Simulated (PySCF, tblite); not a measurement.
# C4H11GeP: geometry, infrared bands and NMR shifts

Aim: predict the infrared bands and NMR shifts of C4H11GeP (`C=C[P]([GeH3])CC`).

The runs use tblite 0.8.0 and PySCF 2.14.0, with density-fitted response routines of our own; the level of theory stands in each step. All values are computed, except where a source is named. Atoms are numbered from 0 throughout.

## Step 1: The starting structure

17 atoms, charge 0, multiplicity 1; geometry from: force field or distance geometry start.

Bonds of the start (Å): C0–C1 1.34, C1–P2 1.78, P2–Ge3 2.22, P2–C4 1.82, C4–C5 1.51, C0–H6 1.08, C0–H7 1.08, C1–H8 1.09, Ge3–H9 1.56, Ge3–H10 1.55, Ge3–H11 1.55, C4–H12 1.13, C4–H13 1.11, C5–H14 1.11, C5–H15 1.12, C5–H16 1.10.

## Step 2: Geometry optimisation with GFN2-xTB

The job: settings as JSON, then the geometry in Å.

```
{"job": {"kind": "relax", "xc": "GFN2-xTB", "basis": "xTB"}, "charge": 0, "multiplicity": 1}
C      1.953400    -1.605300    -0.945500
C      1.255000    -0.493100    -1.235300
P      0.200700     0.386700    -0.097400
Ge     0.749400     2.472100     0.448600
C     -1.553800    -0.082500    -0.003100
C     -1.701300    -1.256100     0.938100
H      2.562900    -2.046600    -1.722000
H      1.933000    -2.088400     0.024500
H      1.386700    -0.120600    -2.254000
H      1.278900     2.464000     1.920900
H     -0.518900     3.365100     0.409500
H      1.813300     3.140100    -0.451600
H     -2.118500     0.768200     0.487300
H     -2.023100    -0.243800    -0.993500
H     -2.734900    -1.664500     0.906600
H     -0.993300    -2.041600     0.583200
H     -1.496600    -0.941700     1.973900
```

Command:

```console
$ OMP_NUM_THREADS=1 python probes_run.py task.json out
```

The driver reads the jobs from task.json and runs them one after another.

Output:

```text
step      E/eV     max force
  0    -503.84156    2.271
  1    -504.03313    2.090
  2    -504.21174    1.877
  3    -504.37558    1.816
  4    -504.51293    1.286
  5    -504.61461    0.923
  6    -504.68065    0.779
  7    -504.73075    0.676
  8    -504.77840    0.524
  9    -504.81670    0.524
 10    -504.85838    0.570
 11    -504.89853    0.591
 12    -504.93207    0.654
 13    -504.96362    0.438
 14    -504.99404    0.464
 15    -505.02441    0.480
 16    -505.05951    0.655
 17    -505.09633    0.634
 18    -505.12799    0.369
 19    -505.15051    0.398
 20    -505.16930    0.406
 21    -505.18739    0.377
 22    -505.20284    0.335
 23    -505.21640    0.321
 24    -505.22825    0.236
 25    -505.23782    0.236
 26    -505.24599    0.283
 27    -505.25291    0.248
 28    -505.25805    0.184
 29    -505.26191    0.176
 30    -505.26478    0.126
 31    -505.26727    0.141
 32    -505.26954    0.120
 33    -505.27179    0.105
 34    -505.27411    0.099
 35    -505.27633    0.127
 36    -505.27886    0.154
 37    -505.28169    0.166
 38    -505.28466    0.137
 39    -505.28768    0.143
 40    -505.29107    0.157
 41    -505.29481    0.177
 42    -505.29811    0.183
 43    -505.30049    0.153
 44    -505.30202    0.091
 45    -505.30306    0.076
 46    -505.30412    0.088
 47    -505.30554    0.089
 48    -505.30732    0.121
 49    -505.30914    0.128
 50    -505.31057    0.083
 51    -505.31161    0.082
 52    -505.31256    0.078
 53    -505.31371    0.094
 54    -505.31497    0.089
 55    -505.31609    0.092
 56    -505.31707    0.106
 57    -505.31829    0.106
 58    -505.32014    0.127
 59    -505.32257    0.118
 60    -505.32494    0.118
 61    -505.32692    0.108
 62    -505.32851    0.116
 63    -505.33032    0.105
 64    -505.33221    0.074
 65    -505.33368    0.099
 66    -505.33514    0.119
 67    -505.33720    0.120
 68    -505.34040    0.123
 69    -505.34464    0.135
 70    -505.34882    0.149
 71    -505.35174    0.145
 72    -505.35262    0.202
 73    -505.35624    0.112
 74    -505.35858    0.102
 75    -505.36375    0.136
 76    -505.36679    0.171
 77    -505.36996    0.173
 78    -505.37394    0.137
 79    -505.37658    0.111
 80    -505.37902    0.130
 81    -505.38145    0.141
 82    -505.38277    0.109
 83    -505.38362    0.074
 84    -505.38417    0.064
 85    -505.38480    0.056
 86    -505.38520    0.058
 87    -505.38554    0.056
 88    -505.38583    0.050
 89    -505.38613    0.037
 90    -505.38636    0.033
 91    -505.38649    0.034
 92    -505.38657    0.024
 93    -505.38667    0.025
 94    -505.38680    0.025
 95    -505.38693    0.034
 96    -505.38703    0.032
 97    -505.38710    0.022
 98    -505.38719    0.032
 99    -505.38731    0.033
100    -505.38743    0.025
101    -505.38754    0.025
102    -505.38764    0.025
103    -505.38778    0.031
104    -505.38800    0.041
105    -505.38833    0.047
106    -505.38873    0.054
107    -505.38908    0.046
108    -505.38932    0.042
109    -505.38948    0.035
110    -505.38965    0.030
111    -505.38983    0.037
112    -505.39000    0.029
113    -505.39014    0.027
114    -505.39023    0.026
115    -505.39031    0.024
116    -505.39038    0.020
117    -505.39044    0.017
118    -505.39048    0.012
119    -505.39050    0.011
120    -505.39053    0.015
121    -505.39058    0.019
122    -505.39066    0.023
123    -505.39079    0.030
124    -505.39098    0.043
125    -505.39122    0.051
126    -505.39147    0.040
127    -505.39168    0.036
128    -505.39182    0.035
129    -505.39195    0.043
130    -505.39210    0.049
131    -505.39234    0.053
132    -505.39274    0.057
133    -505.39328    0.066
134    -505.39386    0.067
135    -505.39275    0.256
136    -505.39452    0.041
137    -505.39479    0.036
138    -505.39452    0.196
139    -505.39553    0.029
140    -505.39583    0.030
141    -505.39480    0.201
142    -505.39652    0.037
143    -505.39685    0.035
144    -505.39615    0.248
145    -505.39769    0.039
146    -505.39800    0.034
147    -505.39847    0.104
148    -505.39878    0.042
149    -505.39894    0.028
150    -505.39912    0.026
151    -505.39922    0.023
152    -505.39934    0.048
153    -505.39946    0.059
154    -505.39967    0.055
155    -505.39999    0.058
156    -505.40049    0.050
157    -505.40107    0.070
158    -505.40147    0.092
159    -505.40038    0.230
160    -505.40200    0.039
161    -505.40222    0.039
162    -505.40266    0.121
163    -505.40307    0.051
164    -505.40332    0.036
165    -505.40404    0.035
166    -505.40430    0.040
167    -505.40447    0.044
168    -505.40454    0.023
169    -505.40465    0.017
170    -505.40476    0.014
171    -505.40478    0.013
172    -505.40480    0.011
173    -505.40482    0.012
174    -505.40484    0.014
175    -505.40487    0.023
176    -505.40492    0.029
177    -505.40501    0.031
178    -505.40516    0.027
179    -505.40536    0.029
180    -505.40558    0.026
181    -505.40580    0.033
182    -505.40601    0.038
183    -505.40603    0.109
184    -505.40634    0.074
185    -505.40649    0.036
186    -505.40671    0.022
187    -505.40689    0.033
188    -505.40715    0.039
189    -505.40755    0.043
190    -505.40804    0.046
191    -505.40853    0.041
192    -505.40884    0.079
193    -505.40906    0.059
194    -505.40937    0.048
195    -505.40958    0.045
196    -505.40982    0.042
197    -505.41011    0.050
198    -505.41060    0.037
199    -505.41078    0.130
200    -505.41100    0.061
201    -505.41130    0.034
202    -505.41144    0.043
203    -505.41163    0.039
204    -505.41175    0.036
205    -505.41191    0.033
206    -505.41209    0.031
207    -505.41231    0.032
208    -505.41250    0.034
209    -505.41266    0.041
210    -505.41287    0.038
211    -505.41306    0.040
212    -505.41322    0.032
213    -505.41348    0.029
214    -505.41378    0.033
215    -505.41416    0.038
216    -505.41462    0.042
217    -505.41506    0.069
218    -505.41515    0.048
219    -505.41583    0.052
220    -505.41610    0.040
221    -505.41628    0.028
222    -505.41634    0.022
223    -505.41640    0.024
224    -505.41644    0.022
225    -505.41647    0.012
226    -505.41649    0.010
227    -505.41651    0.010
228    -505.41652    0.008
```

Step by step: (not every step is listed)

```csv
step,energy from step 0 (eV),largest force (eV/Å)
0,0.0000,2.2707
1,-0.1916,2.0897
2,-0.3702,1.8766
3,-0.5340,1.8158
4,-0.6714,1.2857
5,-0.7731,0.9234
6,-0.8391,0.7792
7,-0.8892,0.6762
8,-0.9368,0.5235
29,-1.4203,0.1756
50,-1.4690,0.0826
71,-1.5102,0.1448
92,-1.5450,0.0237
113,-1.5486,0.0272
134,-1.5523,0.0675
155,-1.5584,0.0579
176,-1.5634,0.0295
197,-1.5685,0.0502
218,-1.5736,0.0484
223,-1.5748,0.0244
224,-1.5749,0.0221
225,-1.5749,0.0121
226,-1.5749,0.0102
227,-1.5750,0.0103
228,-1.5750,0.0078
```

Close pairs (by a distance rule), those that changed most:

```csv
bond,before (Å),after (Å),change (Å)
P2–Ge3,2.224,2.319,+0.095
Ge3–H9,1.565,1.504,-0.061
P2–C4,1.819,1.868,+0.049
Ge3–H11,1.545,1.501,-0.045
Ge3–H10,1.552,1.509,-0.043
C4–H12,1.133,1.094,-0.039
C1–P2,1.783,1.821,+0.037
C5–H15,1.115,1.089,-0.027
```

The end geometry stands in the next job.

## Step 3: Infrared spectrum with GFN2-xTB

The job: settings as JSON, then the geometry in Å.

```
{"job": {"kind": "ir", "xc": "GFN2-xTB", "basis": "xTB"}, "charge": 0, "multiplicity": 1}
C      2.119318    -1.224012    -1.091201
C      0.946705    -0.661376    -0.845354
P      0.502492    -0.004181     0.793622
Ge     0.900201     2.214961     0.249792
C     -1.350855     0.049627     0.566310
C     -1.953205    -1.339733     0.724057
H      2.379050    -1.607588    -2.065342
H      2.869023    -1.320059    -0.322835
H      0.193003    -0.589384    -1.622544
H      0.452682     3.152744     1.337084
H      0.236902     2.734816    -1.001642
H      2.362898     2.492833     0.061991
H     -1.758141     0.719613     1.328899
H     -1.599883     0.461342    -0.416383
H     -3.034628    -1.304776     0.602485
H     -1.543634    -2.022075    -0.019197
H     -1.728924    -1.740721     1.710347
```

Output:

```text
mode    cm-1     km/mol
  1      40.1      0.26
  2      77.7      0.09
  3      79.0      0.22
  4     111.6      0.24
  5     139.2      0.23
  6     176.7      0.05
  7     244.3      0.43
  8     252.0      1.07
  9     348.6     15.25
 10     373.0      3.03
 11     394.8     32.07
 12     421.4     27.57
 13     559.1     10.22
 14     673.1      5.27
 15     702.8      9.59
 16     763.3    767.18
 17     773.2     27.11
 18     863.3    131.68
 19     865.9    124.36
 20     887.9      9.00
 21     984.9      3.04
 22     995.2     20.43
 23    1014.1      1.03
 24    1018.6      1.07
 25    1071.3      4.44
 26    1228.4      1.76
 27    1240.9     11.42
 28    1254.1      4.11
 29    1395.2      0.87
 30    1411.7      2.43
 31    1447.2      0.13
 32    1496.1      3.88
 33    1499.5      1.37
 34    1652.5      2.27
 35    1885.3    183.07
 36    1983.7    483.11
 37    2019.5    476.76
 38    2922.5     18.36
 39    2946.7     16.70
 40    2997.2     18.52
 41    3015.6     44.22
 42    3020.0     29.20
 43    3032.3     14.79
 44    3082.7     20.90
 45    3110.4     31.69
```

The strongest bands and the atoms that carry them (share of the mass-weighted mode):

```
cm⁻¹  km/mol                        atoms
 395    32.1  H9 44 %, H11 22 %, H10 17 %
 763   767.2  H11 33 %, H9 32 %, H10 29 %
 863   131.7  H11 48 %, H9 36 %, H10 15 %
 866   124.4  H10 51 %, H9 30 %, H11 17 %
1885   183.1  H10 59 %, H9 24 %, H11 16 %
1984   483.1  H9 51 %, H10 37 %, H11 10 %
2020   476.8            H11 72 %, H9 24 %
3016    44.2           H14 63 %, H15 28 %
```

## Step 4: Nuclear shieldings: PBE0/pcSseg-1

Same as in step 3 but for these lines:

```diff
@@ -1,2 +1,2 @@
-{"job": {"kind": "ir", "xc": "GFN2-xTB", "basis": "xTB"}, "charge": 0, "multiplicity": 1}
+{"job": {"kind": "nmr", "xc": "PBE0", "basis": "pcSseg-1"}, "charge": 0, "multiplicity": 1}
 C      2.119318    -1.224012    -1.091201
```

With the program's defaults for keys left out, this is: GIAO PBE0/pcSseg-1 NMR shielding, non-relativistic, gas phase.

Output:

```text
coarse grid: 61744 points
cycle   1  E = -2576.4576125242  dE = -2.778e-01  |g| = 8.984e-01  |ddm| = 3.764e+00
cycle   2  E = -2576.4289107625  dE =  2.870e-02  |g| = 9.149e-01  |ddm| = 9.861e-01
cycle   3  E = -2576.5262415113  dE = -9.733e-02  |g| = 9.699e-02  |ddm| = 6.801e-01
cycle   4  E = -2576.5281682639  dE = -1.927e-03  |g| = 2.475e-02  |ddm| = 1.502e-01
cycle   5  E = -2576.5283650370  dE = -1.968e-04  |g| = 4.138e-03  |ddm| = 3.919e-02
cycle   6  E = -2576.5283682070  dE = -3.170e-06  |g| = 1.870e-03  |ddm| = 5.896e-03
final grid: 128888 points
cycle   7  E = -2576.5283028004  dE =  8.104e-07  |g| = 2.641e-03  |ddm| = 5.290e-03
cycle   8  E = -2576.5283007698  dE =  2.031e-06  |g| = 3.827e-03  |ddm| = 6.905e-03
cycle   9  E = -2576.5283047285  dE = -3.959e-06  |g| = 2.526e-04  |ddm| = 3.965e-03
cycle  10  E = -2576.5283047455  dE = -1.706e-08  |g| = 5.575e-05  |ddm| = 2.793e-04
cycle  11  E = -2576.5283047463  dE = -7.381e-10  |g| = 6.401e-06  |ddm| = 5.430e-05
converged SCF energy = -2576.5283047463

GIAO shielding tensors (ppm)
atom      isotropic    diamagn.    paramagn.     s11        s22        s33       span
  0 C       48.799     252.807    -204.008    -76.229     61.264    161.363    237.592
  1 C       38.507     262.942    -224.435    -73.477     44.974    144.023    217.501
  2 P      431.244     967.847    -536.603    393.903    408.496    491.333     97.430
  3 Ge    1566.848    2756.656   -1189.807   1466.241   1518.389   1715.915    249.674
  4 C      161.625     253.976     -92.351    153.625    159.419    171.831     18.206
  5 C      170.626     245.963     -75.337    155.621    168.152    188.104     32.482
  6 H       25.568      29.325      -3.757     21.506     24.763     30.434      8.927
  7 H       25.529      31.130      -5.601     20.984     24.615     30.988     10.004
  8 H       25.284      33.972      -8.688     21.304     25.091     29.456      8.153
  9 H       28.008      29.779      -1.771     21.314     22.596     40.113     18.798
 10 H       28.085      29.791      -1.706     21.704     23.559     38.990     17.286
 11 H       28.236      29.724      -1.488     21.558     23.005     40.144     18.585
 12 H       30.075      32.236      -2.161     23.980     30.294     35.952     11.972
 13 H       29.850      33.418      -3.568     24.057     31.086     34.407     10.350
 14 H       30.179      27.908       2.271     24.903     27.192     38.442     13.539
 15 H       30.583      30.109       0.475     25.464     30.347     35.939     10.475
 16 H       30.576      29.017       1.559     26.068     28.601     37.059     10.991
```

It took 28 s on 1 thread of Arm Neoverse V1, shared host; peak memory 0.79 GiB.

The references, computed at this level on geometries of the same kind, shield at (ppm): 1H TMS 31.72, 13C TMS 186.9, 31P H3PO4 318.4, 73Ge GeMe4 1331. Their shielding less the atom's gives the shift. The references are single molecules in the gas phase, so shifts against H2O, NH3, PH3, H3PO4 or CFCl3 are not on the usual liquid scales and can be off by tens of ppm. Atoms listed in one row are averaged.

```csv
atoms,environment,σ (ppm),δ (ppm)
C1,alkene CH,38.5,148.4
C0,terminal =CH2 carbon,48.8,138.1
C4,sp3 CH2 bonded to P,161.6,25.3
C5,methyl carbon,170.6,16.3
H8,hydrogen on an alkene CH,25.28,6.43
H7,hydrogen on a terminal =CH2 carbon,25.53,6.19
H6,hydrogen on a terminal =CH2 carbon,25.57,6.15
"H9, H10, H11",hydrogen on a germanium bonded to P,28.11,3.61
"H12, H13",hydrogen on an sp3 CH2 bonded to P,29.96,1.75
"H14, H15, H16",hydrogen on a methyl carbon,30.45,1.27
P2,"phosphorus bonded to 2 C, Ge",431.2,-112.9
Ge3,"germanium bonded to P, 3 H",1567,-236
```

The run also stored atomic charges by several schemes (e):

```csv
atoms,Mulliken,IAO,Hirshfeld,ESP fit
C0,-0.11,-0.30,-0.09,-0.47
C1,-0.43,-0.33,-0.10,0.04
P2,0.15,0.27,0.08,-0.30
Ge3,0.09,0.29,0.23,0.24
C4,-0.49,-0.42,-0.11,0.25
C5,-0.25,-0.41,-0.12,-0.32
```

Mayer bond orders: C0–C1 1.95, C1–P2 0.93, P2–Ge3 0.92, P2–C4 0.94, C4–C5 1.04.

## Step 5: Results

```
                                                              quantity                                   value
                             strongest single infrared mode (GFN2-xTB)                    763 cm⁻¹, 767 km/mol
                                          zero-point energy (GFN2-xTB)                           80.7 kcal/mol
                                13C shifts against TMS (PBE0/pcSseg-1)            148.4, 138.1, 25.3, 16.3 ppm
1H shifts against TMS (PBE0/pcSseg-1, means over atoms taken as alike)  6.43, 6.19, 6.15, 3.61, 1.75, 1.27 ppm
                              31P shifts against H3PO4 (PBE0/pcSseg-1)                              -112.9 ppm
                             73Ge shifts against GeMe4 (PBE0/pcSseg-1)                                -236 ppm
```

What this shows: Relaxing lowered the energy by 1.575 eV in 228 steps; the close pair that moved most is P2–Ge3, from 2.224 to 2.319 Å. No mode is imaginary among the 45: a minimum at this level. The strongest single mode, at 763 cm⁻¹, has its largest shares on H11, H9 and H10 (the list is cut at 3 atoms). Unscaled tight-binding wavenumbers are off by several per cent, some by more. Its intensities can rank the bands wrongly. The most deshielded carbon is C1 (alkene CH), at 148.4 ppm: the olefinic region. The most deshielded hydrogen is H8 (hydrogen on an alkene CH), at 6.43 ppm: a vinylic proton, deshielded by the sp2 carbon and the C=C anisotropy. Spin-orbit coupling is left out, which matters for shieldings and couplings at and beside the heavy atoms.
